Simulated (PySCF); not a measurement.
# C₂H₁₀OSi₂: core binding energies at several levels of theory, part 2 of 4

PySCF 2.14.0. Atoms count from 0.

## Step 4: Core-electron binding energies: PBE0, X2C

What the job is given:

```
{"job": {"kind": "xps", "xc": "PBE0"}, "charge": 0, "multiplicity": 1}
C     -1.911709     1.512009    -0.129798
O     -0.991514     0.475086    -0.279128
C     -0.592832    -0.107512     0.932926
Si     0.674907    -1.458964     0.502297
Si     2.124253    -0.521920    -1.079853
H     -2.851195     1.163905     0.343391
H     -1.505038     2.337855     0.487139
H     -2.146401     1.903729    -1.129518
H     -1.456982    -0.524497     1.491341
H     -0.116785     0.639540     1.604042
H      1.402900    -1.862774     1.747553
H     -0.007793    -2.668908    -0.052588
H      3.299930    -1.414749    -1.328410
H      2.631269     0.789353    -0.566305
H      1.416795    -0.294067    -2.374764
```

Method: delta-SCF UKS PBE0, pcX-2 on the ionised atom, pcseg-1 elsewhere, spin-free X2C.

Log:

```text
ground state, core basis on atom 0 (C), 159 functions
  cycle   1  E = -737.08067641  |g| = 4.52e-01
  cycle   2  E = -737.03211832  |g| = 6.81e-01
  cycle   3  E = -737.12214598  |g| = 4.98e-02
  cycle   4  E = -737.12255265  |g| = 1.71e-02
  cycle   5  E = -737.12262165  |g| = 5.34e-03
  cycle   6  E = -737.12262747  |g| = 6.62e-04
  cycle   7  E = -737.12262807  |g| = 2.63e-04
  E(ground) = -737.12276232 Eh
hole in C 1s of atom 0
  cycle   1  E = -725.85893266  |g| = 1.51e+00
  cycle   2  E = -724.87914301  |g| = 1.93e+00
  cycle   3  E = -726.33302357  |g| = 3.84e-01
  cycle   4  E = -726.39081151  |g| = 1.84e-01
  cycle   5  E = -726.40221315  |g| = 7.01e-02
  cycle   6  E = -726.40399900  |g| = 1.24e-02
  cycle   7  E = -726.40410487  |g| = 3.64e-03
  cycle   8  E = -726.40412079  |g| = 2.03e-03
  cycle   9  E = -726.40412331  |g| = 9.75e-04
  cycle  10  E = -726.40412518  |g| = 1.89e-04
  E(ion) = -726.40424151 Eh   <S^2> = 0.7652   hole on atom = 1.000   binding energy = 291.666 eV
ground state, core basis on atom 1 (O), 159 functions
  cycle   1  E = -737.15081962  |g| = 9.07e-02
  cycle   2  E = -737.15070103  |g| = 3.65e-02
  cycle   3  E = -737.15065907  |g| = 4.00e-02
  cycle   4  E = -737.15092851  |g| = 1.66e-03
  cycle   5  E = -737.15093059  |g| = 4.18e-04
  E(ground) = -737.15093162 Eh
hole in O 1s of atom 1
  cycle   1  E = -716.56516054  |g| = 2.24e+00
  cycle   2  E = -716.19116894  |g| = 2.15e+00
  cycle   3  E = -717.34967053  |g| = 3.40e-01
  cycle   4  E = -717.38400384  |g| = 7.77e-02
  cycle   5  E = -717.38655535  |g| = 2.64e-02
  cycle   6  E = -717.38688251  |g| = 3.72e-03
  cycle   7  E = -717.38688959  |g| = 1.31e-03
  cycle   8  E = -717.38689116  |g| = 4.67e-04
  E(ion) = -717.38694648 Eh   <S^2> = 0.7586   hole on atom = 1.000   binding energy = 537.805 eV
ground state, core basis on atom 2 (C), 159 functions
  cycle   1  E = -737.12338062  |g| = 7.10e-02
  cycle   2  E = -737.12296485  |g| = 6.43e-02
  cycle   3  E = -737.12362253  |g| = 2.30e-02
  cycle   4  E = -737.12371513  |g| = 3.04e-03
  cycle   5  E = -737.12371762  |g| = 3.03e-04
  E(ground) = -737.12380556 Eh
hole in C 1s of atom 2
  cycle   1  E = -725.85998746  |g| = 1.52e+00
  cycle   2  E = -725.20292119  |g| = 1.83e+00
  cycle   3  E = -726.39056876  |g| = 3.01e-01
  cycle   4  E = -726.42282109  |g| = 1.20e-01
  cycle   5  E = -726.42792414  |g| = 4.07e-02
  cycle   6  E = -726.42858761  |g| = 8.61e-03
  cycle   7  E = -726.42862405  |g| = 2.54e-03
  cycle   8  E = -726.42863089  |g| = 1.01e-03
  cycle   9  E = -726.42863284  |g| = 2.74e-04
  E(ion) = -726.42871735 Eh   <S^2> = 0.7654   hole on atom = 1.000   binding energy = 291.028 eV
ground state, core basis on atom 3 (Si), 170 functions
  cycle   1  E = -737.18612849  |g| = 2.08e-01
  cycle   2  E = -737.18616513  |g| = 2.61e-02
  cycle   3  E = -737.18615609  |g| = 2.22e-02
  cycle   4  E = -737.18625619  |g| = 3.98e-03
  cycle   5  E = -737.18626045  |g| = 4.76e-04
  E(ground) = -737.18646130 Eh
hole in Si 1s of atom 3
  cycle   1  E = -668.33699617  |g| = 4.39e+00
  cycle   2  E = -668.76806759  |g| = 1.89e+00
  cycle   3  E = -669.28564690  |g| = 5.04e-01
  cycle   4  E = -669.41185695  |g| = 1.66e-01
  cycle   5  E = -669.42790269  |g| = 3.87e-02
  cycle   6  E = -669.42848894  |g| = 1.27e-02
  cycle   7  E = -669.42854942  |g| = 4.06e-03
  cycle   8  E = -669.42855525  |g| = 5.24e-04
  cycle   9  E = -669.42855623  |g| = 2.46e-04
  E(ion) = -669.42872126 Eh   <S^2> = 0.7520   hole on atom = 1.000   binding energy = 1843.782 eV
hole in Si 2p of atom 3
  cycle   1  E = -732.94699735  |g| = 1.22e+00
  cycle   2  E = -732.98552934  |g| = 9.28e-01
  cycle   3  E = -733.27400892  |g| = 1.34e-01
  cycle   4  E = -733.28479259  |g| = 5.04e-02
  cycle   5  E = -733.28593345  |g| = 2.15e-02
  cycle   6  E = -733.28613563  |g| = 3.57e-03
  cycle   7  E = -733.28614164  |g| = 1.07e-03
  cycle   8  E = -733.28614215  |g| = 3.61e-04
  E(ion) = -733.28634628 Eh   <S^2> = 0.7529   hole on atom = 1.002   binding energy = 106.128 eV
  2p3/2 = 105.928 eV   2p1/2 = 106.544 eV
ground state, core basis on atom 4 (Si), 170 functions
  cycle   1  E = -737.18454008  |g| = 2.07e-01
  cycle   2  E = -737.18459698  |g| = 2.03e-02
  cycle   3  E = -737.18460734  |g| = 1.36e-02
  cycle   4  E = -737.18463314  |g| = 3.88e-03
  cycle   5  E = -737.18463606  |g| = 4.83e-04
  E(ground) = -737.18484631 Eh
hole in Si 1s of atom 4
  cycle   1  E = -668.33938389  |g| = 4.38e+00
  cycle   2  E = -668.83686317  |g| = 1.85e+00
  cycle   3  E = -669.32398713  |g| = 4.37e-01
  cycle   4  E = -669.41371742  |g| = 1.42e-01
  cycle   5  E = -669.42587319  |g| = 3.80e-02
  cycle   6  E = -669.42647046  |g| = 8.97e-03
  cycle   7  E = -669.42649884  |g| = 3.39e-03
  cycle   8  E = -669.42650438  |g| = 6.35e-04
  cycle   9  E = -669.42650479  |g| = 2.11e-04
  E(ion) = -669.42672131 Eh   <S^2> = 0.7520   hole on atom = 1.000   binding energy = 1843.792 eV
hole in Si 2p of atom 4
  cycle   1  E = -732.94918898  |g| = 1.22e+00
  cycle   2  E = -733.03185357  |g| = 8.77e-01
  cycle   3  E = -733.27609076  |g| = 1.05e-01
  cycle   4  E = -733.28249276  |g| = 4.94e-02
  cycle   5  E = -733.28368740  |g| = 1.92e-02
  cycle   6  E = -733.28385259  |g| = 2.82e-03
  cycle   7  E = -733.28385580  |g| = 1.29e-03
  cycle   8  E = -733.28385720  |g| = 4.44e-04
  E(ion) = -733.28407035 Eh   <S^2> = 0.7530   hole on atom = 1.002   binding energy = 106.146 eV
  2p3/2 = 105.945 eV   2p1/2 = 106.560 eV
```

Run time: 68 s. Hardware: 1 thread of Intel Xeon Platinum 8488C, shared host; peak memory 0.76 GiB.

The holes in one table. −ε is the ground-state orbital energy:

```
       hole  stands for                   environment  ΔSCF (eV; 2p as the shell's mean)  −ε (eV)   ⟨S²⟩
  C1s on C0          C0     methyl carbon bonded to O                             291.67    279.5  0.765
  O1s on O1          O1                  ether oxygen                             537.81    523.4  0.759
  C1s on C2          C2    sp3 CH2 bonded to O and Si                             291.03    279.5  0.765
Si1s on Si3         Si3  silicon bonded to C, Si, 2 H                            1843.78   1806.4  0.752
Si2p on Si3         Si3  silicon bonded to C, Si, 2 H                             106.13     99.4  0.753
Si1s on Si4         Si4     silicon bonded to Si, 3 H                            1843.79   1806.3  0.752
Si2p on Si4         Si4     silicon bonded to Si, 3 H                             106.15     99.3  0.753
```

With the spin-orbit splitting: Si3 2p3/2 105.93, 2p1/2 106.54 eV; Si4 2p3/2 105.94, 2p1/2 106.56 eV. The table gives each 2p level as the mean over the whole 2p shell (two parts 2p3/2, one part 2p1/2), which differs a little from the single hole in the log.

## Step 5: Core holes by ΔSCF: PBE, X2C

Settings changed since step 4:

```diff
@@ -1,2 +1,2 @@
-{"job": {"kind": "xps", "xc": "PBE0"}, "charge": 0, "multiplicity": 1}
+{"job": {"kind": "xps", "xc": "PBE"}, "charge": 0, "multiplicity": 1}
 C     -1.911709     1.512009    -0.129798
```

With the program's defaults for keys left out, this is: delta-SCF UKS PBE, pcX-2 on the ionised atom, pcseg-1 elsewhere, spin-free X2C.

Log:

```text
ground state, core basis on atom 0 (C), 159 functions
  cycle   1  E = -736.98348965  |g| = 5.51e-01
  cycle   2  E = -736.75096408  |g| = 1.19e+00
  cycle   3  E = -737.05002443  |g| = 1.17e-01
  cycle   4  E = -737.05223259  |g| = 5.93e-02
  cycle   5  E = -737.05300993  |g| = 1.34e-02
  cycle   6  E = -737.05305560  |g| = 3.50e-03
  cycle   7  E = -737.05305970  |g| = 9.70e-04
  cycle   8  E = -737.05305859  |g| = 1.55e-04
  E(ground) = -737.05322069 Eh
hole in C 1s of atom 0
  cycle   1  E = -725.80233144  |g| = 1.52e+00
  cycle   2  E = -722.86830225  |g| = 2.59e+00
  cycle   3  E = -726.02449576  |g| = 8.27e-01
  cycle   4  E = -726.26021674  |g| = 4.90e-01
  cycle   5  E = -726.33999778  |g| = 1.54e-01
  cycle   6  E = -726.34879382  |g| = 4.16e-02
  cycle   7  E = -726.35003620  |g| = 6.06e-03
  cycle   8  E = -726.35005452  |g| = 3.26e-03
  cycle   9  E = -726.35006004  |g| = 8.93e-04
  cycle  10  E = -726.35006082  |g| = 1.89e-04
  E(ion) = -726.35019858 Eh   <S^2> = 0.7623   hole on atom = 1.000   binding energy = 291.244 eV
ground state, core basis on atom 1 (O), 159 functions
  cycle   1  E = -737.08032682  |g| = 1.14e-01
  cycle   2  E = -737.07982399  |g| = 6.17e-02
  cycle   3  E = -737.07936035  |g| = 8.05e-02
  cycle   4  E = -737.08047903  |g| = 2.64e-03
  cycle   5  E = -737.08048144  |g| = 1.05e-03
  cycle   6  E = -737.08048104  |g| = 1.14e-04
  E(ground) = -737.08047059 Eh
hole in O 1s of atom 1
  cycle   1  E = -716.50218630  |g| = 2.25e+00
  cycle   2  E = -714.57401802  |g| = 2.89e+00
  cycle   3  E = -717.07074926  |g| = 6.77e-01
  cycle   4  E = -717.21367564  |g| = 4.51e-01
  cycle   5  E = -717.32006599  |g| = 1.19e-01
  cycle   6  E = -717.32499909  |g| = 2.61e-02
  cycle   7  E = -717.32537624  |g| = 8.35e-03
  cycle   8  E = -717.32541078  |g| = 1.53e-03
  cycle   9  E = -717.32540957  |g| = 4.03e-04
  E(ion) = -717.32547216 Eh   <S^2> = 0.7569   hole on atom = 1.000   binding energy = 537.561 eV
ground state, core basis on atom 2 (C), 159 functions
  cycle   1  E = -737.05334977  |g| = 8.20e-02
  cycle   2  E = -737.05237087  |g| = 8.31e-02
  cycle   3  E = -737.05330930  |g| = 4.41e-02
  cycle   4  E = -737.05366109  |g| = 7.10e-03
  cycle   5  E = -737.05367516  |g| = 6.72e-04
  cycle   6  E = -737.05367574  |g| = 1.38e-04
  E(ground) = -737.05378954 Eh
hole in C 1s of atom 2
  cycle   1  E = -725.80302655  |g| = 1.53e+00
  cycle   2  E = -722.30076765  |g| = 2.78e+00
  cycle   3  E = -726.06323729  |g| = 7.72e-01
  cycle   4  E = -726.26478588  |g| = 5.43e-01
  cycle   5  E = -726.36245052  |g| = 1.51e-01
  cycle   6  E = -726.37286618  |g| = 2.97e-02
  cycle   7  E = -726.37349073  |g| = 5.68e-03
  cycle   8  E = -726.37351034  |g| = 1.28e-03
  cycle   9  E = -726.37351174  |g| = 4.53e-04
  E(ion) = -726.37362775 Eh   <S^2> = 0.7624   hole on atom = 1.000   binding energy = 290.622 eV
ground state, core basis on atom 3 (Si), 170 functions
  cycle   1  E = -737.11691120  |g| = 2.66e-01
  cycle   2  E = -737.11689623  |g| = 4.10e-02
  cycle   3  E = -737.11675720  |g| = 4.05e-02
  cycle   4  E = -737.11707408  |g| = 1.02e-02
  cycle   5  E = -737.11710248  |g| = 1.50e-03
  cycle   6  E = -737.11710351  |g| = 1.54e-04
  E(ground) = -737.11735579 Eh
hole in Si 1s of atom 3
  cycle   1  E = -668.30015020  |g| = 4.42e+00
  cycle   2  E = -667.34990998  |g| = 2.65e+00
  cycle   3  E = -668.22287644  |g| = 1.37e+00
  cycle   4  E = -669.31224115  |g| = 4.65e-01
  cycle   5  E = -669.35368570  |g| = 3.19e-01
  cycle   6  E = -669.39957491  |g| = 4.22e-02
  cycle   7  E = -669.40019605  |g| = 2.08e-02
  cycle   8  E = -669.40040707  |g| = 5.33e-03
  cycle   9  E = -669.40042496  |g| = 1.59e-03
  cycle  10  E = -669.40042630  |g| = 4.30e-04
  E(ion) = -669.40064487 Eh   <S^2> = 0.7515   hole on atom = 1.000   binding energy = 1842.666 eV
hole in Si 2p of atom 3
  cycle   1  E = -732.88621055  |g| = 1.23e+00
  cycle   2  E = -732.53177841  |g| = 1.30e+00
  cycle   3  E = -733.16974820  |g| = 2.86e-01
  cycle   4  E = -733.21947711  |g| = 1.36e-01
  cycle   5  E = -733.22508427  |g| = 8.06e-02
  cycle   6  E = -733.22804100  |g| = 1.09e-02
  cycle   7  E = -733.22809346  |g| = 2.49e-03
  cycle   8  E = -733.22809619  |g| = 9.03e-04
  cycle   9  E = -733.22809624  |g| = 3.27e-04
  E(ion) = -733.22835767 Eh   <S^2> = 0.7518   hole on atom = 1.002   binding energy = 105.825 eV
  2p3/2 = 105.624 eV   2p1/2 = 106.247 eV
ground state, core basis on atom 4 (Si), 170 functions
  cycle   1  E = -737.11534153  |g| = 2.66e-01
  cycle   2  E = -737.11536935  |g| = 3.63e-02
  cycle   3  E = -737.11532127  |g| = 3.14e-02
  cycle   4  E = -737.11550821  |g| = 1.02e-02
  cycle   5  E = -737.11553195  |g| = 2.27e-03
  cycle   6  E = -737.11553054  |g| = 3.00e-04
  E(ground) = -737.11579674 Eh
hole in Si 1s of atom 4
  cycle   1  E = -668.30202251  |g| = 4.42e+00
  cycle   2  E = -666.48913008  |g| = 2.70e+00
  cycle   3  E = -659.68338645  |g| = 3.05e+00
  cycle   4  E = -669.23357231  |g| = 5.28e-01
  cycle   5  E = -669.30047470  |g| = 4.07e-01
  cycle   6  E = -669.39632736  |g| = 5.66e-02
  cycle   7  E = -669.39758705  |g| = 3.05e-02
  cycle   8  E = -669.39796407  |g| = 7.90e-03
  cycle   9  E = -669.39800516  |g| = 2.31e-03
  cycle  10  E = -669.39800581  |g| = 8.44e-04
  cycle  11  E = -669.39800654  |g| = 2.17e-04
  E(ion) = -669.39829425 Eh   <S^2> = 0.7515   hole on atom = 1.000   binding energy = 1842.687 eV
hole in Si 2p of atom 4
  cycle   1  E = -732.88793111  |g| = 1.23e+00
  cycle   2  E = -731.02447954  |g| = 1.75e+00
  cycle   3  E = -732.81176646  |g| = 9.09e-01
  cycle   4  E = -733.19705124  |g| = 1.71e-01
  cycle   5  E = -733.21445803  |g| = 1.55e-01
  cycle   6  E = -733.22460125  |g| = 4.04e-02
  cycle   7  E = -733.22523897  |g| = 1.49e-02
  cycle   8  E = -733.22537025  |g| = 3.26e-03
  cycle   9  E = -733.22537510  |g| = 1.04e-03
  cycle  10  E = -733.22537572  |g| = 2.08e-04
  E(ion) = -733.22565646 Eh   <S^2> = 0.7518   hole on atom = 1.002   binding energy = 105.856 eV
  2p3/2 = 105.654 eV   2p1/2 = 106.276 eV
```

Run time: 40 s. Hardware: 1 thread of Intel Xeon Platinum 8488C, shared host; peak memory 0.65 GiB.

The holes in one table. −ε is the ground-state orbital energy:

```
       hole  stands for                   environment  ΔSCF (eV; 2p as the shell's mean)  −ε (eV)   ⟨S²⟩
  C1s on C0          C0     methyl carbon bonded to O                             291.24    270.3  0.762
  O1s on O1          O1                  ether oxygen                             537.56    511.0  0.757
  C1s on C2          C2    sp3 CH2 bonded to O and Si                             290.62    270.3  0.762
Si1s on Si3         Si3  silicon bonded to C, Si, 2 H                            1842.67   1783.3  0.752
Si2p on Si3         Si3  silicon bonded to C, Si, 2 H                             105.83     93.9  0.752
Si1s on Si4         Si4     silicon bonded to Si, 3 H                            1842.69   1783.2  0.752
Si2p on Si4         Si4     silicon bonded to Si, 3 H                             105.86     93.8  0.752
```

With the spin-orbit splitting: Si3 2p3/2 105.62, 2p1/2 106.25 eV; Si4 2p3/2 105.65, 2p1/2 106.28 eV. The table gives each 2p level as the mean over the whole 2p shell (two parts 2p3/2, one part 2p1/2), which differs a little from the single hole in the log.

## Step 6: Core-electron binding energies: HF, X2C

Settings changed since step 5:

```diff
@@ -1,2 +1,2 @@
-{"job": {"kind": "xps", "xc": "PBE"}, "charge": 0, "multiplicity": 1}
+{"job": {"kind": "xps", "xc": "HF"}, "charge": 0, "multiplicity": 1}
 C     -1.911709     1.512009    -0.129798
```

With the program's defaults for keys left out, this is: delta-SCF UKS HF, pcX-2 on the ionised atom, pcseg-1 elsewhere, spin-free X2C.

Log:

```text
ground state, core basis on atom 0 (C), 159 functions
  cycle   1  E = -735.28633879  |g| = 5.11e-01
  cycle   2  E = -735.35728129  |g| = 2.47e-01
  cycle   3  E = -735.36996928  |g| = 6.86e-02
  cycle   4  E = -735.37150694  |g| = 1.46e-02
  cycle   5  E = -735.37158713  |g| = 3.51e-03
  cycle   6  E = -735.37159396  |g| = 8.22e-04
  cycle   7  E = -735.37159449  |g| = 2.43e-04
  E(ground) = -735.37159449 Eh
hole in C 1s of atom 0
  cycle   1  E = -724.08977256  |g| = 1.48e+00
  cycle   2  E = -724.44308161  |g| = 7.64e-01
  cycle   3  E = -724.62683517  |g| = 1.21e-01
  cycle   4  E = -724.63263530  |g| = 3.63e-02
  cycle   5  E = -724.63346359  |g| = 1.86e-02
  cycle   6  E = -724.63406597  |g| = 1.12e-02
  cycle   7  E = -724.63440899  |g| = 4.87e-03
  cycle   8  E = -724.63446925  |g| = 1.86e-03
  cycle   9  E = -724.63447680  |g| = 7.85e-04
  cycle  10  E = -724.63447802  |g| = 3.82e-04
  E(ion) = -724.63447802 Eh   <S^2> = 0.7962   hole on atom = 1.000   binding energy = 292.172 eV
ground state, core basis on atom 1 (O), 159 functions
  cycle   1  E = -735.40318466  |g| = 3.59e-02
  cycle   2  E = -735.40328584  |g| = 7.45e-03
  cycle   3  E = -735.40329389  |g| = 4.33e-03
  cycle   4  E = -735.40329702  |g| = 4.06e-04
  E(ground) = -735.40329702 Eh
hole in O 1s of atom 1
  cycle   1  E = -714.82405906  |g| = 2.20e+00
  cycle   2  E = -715.33270674  |g| = 1.19e+00
  cycle   3  E = -715.63989857  |g| = 1.14e-01
  cycle   4  E = -715.64376023  |g| = 2.23e-02
  cycle   5  E = -715.64415495  |g| = 1.19e-02
  cycle   6  E = -715.64431307  |g| = 4.74e-03
  cycle   7  E = -715.64434593  |g| = 1.25e-03
  cycle   8  E = -715.64434807  |g| = 4.17e-04
  E(ion) = -715.64434807 Eh   <S^2> = 0.7702   hole on atom = 1.000   binding energy = 537.668 eV
ground state, core basis on atom 2 (C), 159 functions
  cycle   1  E = -735.37375786  |g| = 4.10e-02
  cycle   2  E = -735.37393598  |g| = 2.18e-02
  cycle   3  E = -735.37401781  |g| = 3.53e-03
  cycle   4  E = -735.37402058  |g| = 4.75e-04
  E(ground) = -735.37402058 Eh
hole in C 1s of atom 2
  cycle   1  E = -724.09929866  |g| = 1.49e+00
  cycle   2  E = -724.43228397  |g| = 8.33e-01
  cycle   3  E = -724.65794081  |g| = 1.27e-01
  cycle   4  E = -724.66449128  |g| = 3.64e-02
  cycle   5  E = -724.66530279  |g| = 1.82e-02
  cycle   6  E = -724.66583763  |g| = 1.10e-02
  cycle   7  E = -724.66616535  |g| = 4.87e-03
  cycle   8  E = -724.66622992  |g| = 1.78e-03
  cycle   9  E = -724.66623680  |g| = 7.76e-04
  cycle  10  E = -724.66623807  |g| = 3.64e-04
  E(ion) = -724.66623807 Eh   <S^2> = 0.7955   hole on atom = 1.000   binding energy = 291.374 eV
ground state, core basis on atom 3 (Si), 170 functions
  cycle   1  E = -735.43760472  |g| = 7.23e-02
  cycle   2  E = -735.43778455  |g| = 7.78e-03
  cycle   3  E = -735.43779600  |g| = 3.00e-03
  cycle   4  E = -735.43779840  |g| = 7.74e-04
  cycle   5  E = -735.43779867  |g| = 2.42e-04
  E(ground) = -735.43779867 Eh
hole in Si 1s of atom 3
  cycle   1  E = -666.50618321  |g| = 4.32e+00
  cycle   2  E = -667.46223213  |g| = 1.02e+00
  cycle   3  E = -667.56858960  |g| = 8.59e-02
  cycle   4  E = -667.57082002  |g| = 1.72e-02
  cycle   5  E = -667.57099176  |g| = 5.53e-03
  cycle   6  E = -667.57103045  |g| = 2.88e-03
  cycle   7  E = -667.57104395  |g| = 1.72e-03
  cycle   8  E = -667.57105196  |g| = 8.78e-04
  cycle   9  E = -667.57105447  |g| = 3.34e-04
  E(ion) = -667.57105447 Eh   <S^2> = 0.7552   hole on atom = 1.000   binding energy = 1846.748 eV
hole in Si 2p of atom 3
  cycle   1  E = -731.21690111  |g| = 1.21e+00
  cycle   2  E = -731.51456486  |g| = 4.07e-01
  cycle   3  E = -731.54733697  |g| = 3.03e-02
  cycle   4  E = -731.54797681  |g| = 1.20e-02
  cycle   5  E = -731.54813007  |g| = 6.22e-03
  cycle   6  E = -731.54820383  |g| = 3.52e-03
  cycle   7  E = -731.54823125  |g| = 1.89e-03
  cycle   8  E = -731.54824168  |g| = 7.38e-04
  cycle   9  E = -731.54824307  |g| = 2.49e-04
  E(ion) = -731.54824307 Eh   <S^2> = 0.7618   hole on atom = 1.002   binding energy = 105.840 eV
  2p3/2 = 105.648 eV   2p1/2 = 106.242 eV
ground state, core basis on atom 4 (Si), 170 functions
  cycle   1  E = -735.43572982  |g| = 7.18e-02
  cycle   2  E = -735.43588900  |g| = 5.79e-03
  cycle   3  E = -735.43589675  |g| = 1.33e-03
  cycle   4  E = -735.43589754  |g| = 5.58e-04
  cycle   5  E = -735.43589768  |g| = 1.89e-04
  E(ground) = -735.43589768 Eh
hole in Si 1s of atom 4
  cycle   1  E = -666.50786399  |g| = 4.32e+00
  cycle   2  E = -667.46888839  |g| = 1.01e+00
  cycle   3  E = -667.56618134  |g| = 7.55e-02
  cycle   4  E = -667.56756440  |g| = 1.31e-02
  cycle   5  E = -667.56766899  |g| = 5.71e-03
  cycle   6  E = -667.56770097  |g| = 2.89e-03
  cycle   7  E = -667.56771620  |g| = 1.61e-03
  cycle   8  E = -667.56772442  |g| = 7.30e-04
  cycle   9  E = -667.56772610  |g| = 2.93e-04
  E(ion) = -667.56772610 Eh   <S^2> = 0.7552   hole on atom = 1.000   binding energy = 1846.787 eV
hole in Si 2p of atom 4
  cycle   1  E = -731.21881510  |g| = 1.20e+00
  cycle   2  E = -731.51818745  |g| = 3.93e-01
  cycle   3  E = -731.54465543  |g| = 2.68e-02
  cycle   4  E = -731.54519121  |g| = 1.12e-02
  cycle   5  E = -731.54533004  |g| = 6.53e-03
  cycle   6  E = -731.54540236  |g| = 3.60e-03
  cycle   7  E = -731.54543621  |g| = 1.61e-03
  cycle   8  E = -731.54544435  |g| = 5.82e-04
  cycle   9  E = -731.54544512  |g| = 1.99e-04
  E(ion) = -731.54544512 Eh   <S^2> = 0.7623   hole on atom = 1.002   binding energy = 105.865 eV
  2p3/2 = 105.669 eV   2p1/2 = 106.263 eV
```

Run time: 45 s. Hardware: 1 thread of Intel Xeon Platinum 8488C, shared host; peak memory 0.63 GiB.

The holes in one table. −ε is the ground-state orbital energy:

```
       hole  stands for                   environment  ΔSCF (eV; 2p as the shell's mean)  −ε (eV)   ⟨S²⟩
  C1s on C0          C0     methyl carbon bonded to O                             292.17    307.0  0.796
  O1s on O1          O1                  ether oxygen                             537.67    560.0  0.770
  C1s on C2          C2    sp3 CH2 bonded to O and Si                             291.37    306.8  0.795
Si1s on Si3         Si3  silicon bonded to C, Si, 2 H                            1846.75   1875.7  0.755
Si2p on Si3         Si3  silicon bonded to C, Si, 2 H                             105.85    114.9  0.762
Si1s on Si4         Si4     silicon bonded to Si, 3 H                            1846.79   1875.6  0.755
Si2p on Si4         Si4     silicon bonded to Si, 3 H                             105.87    114.8  0.762
```

With the spin-orbit splitting: Si3 2p3/2 105.65, 2p1/2 106.24 eV; Si4 2p3/2 105.67, 2p1/2 106.26 eV. The table gives each 2p level as the mean over the whole 2p shell (two parts 2p3/2, one part 2p1/2), which differs a little from the single hole in the log.

(Continued in part 3 of 4.)
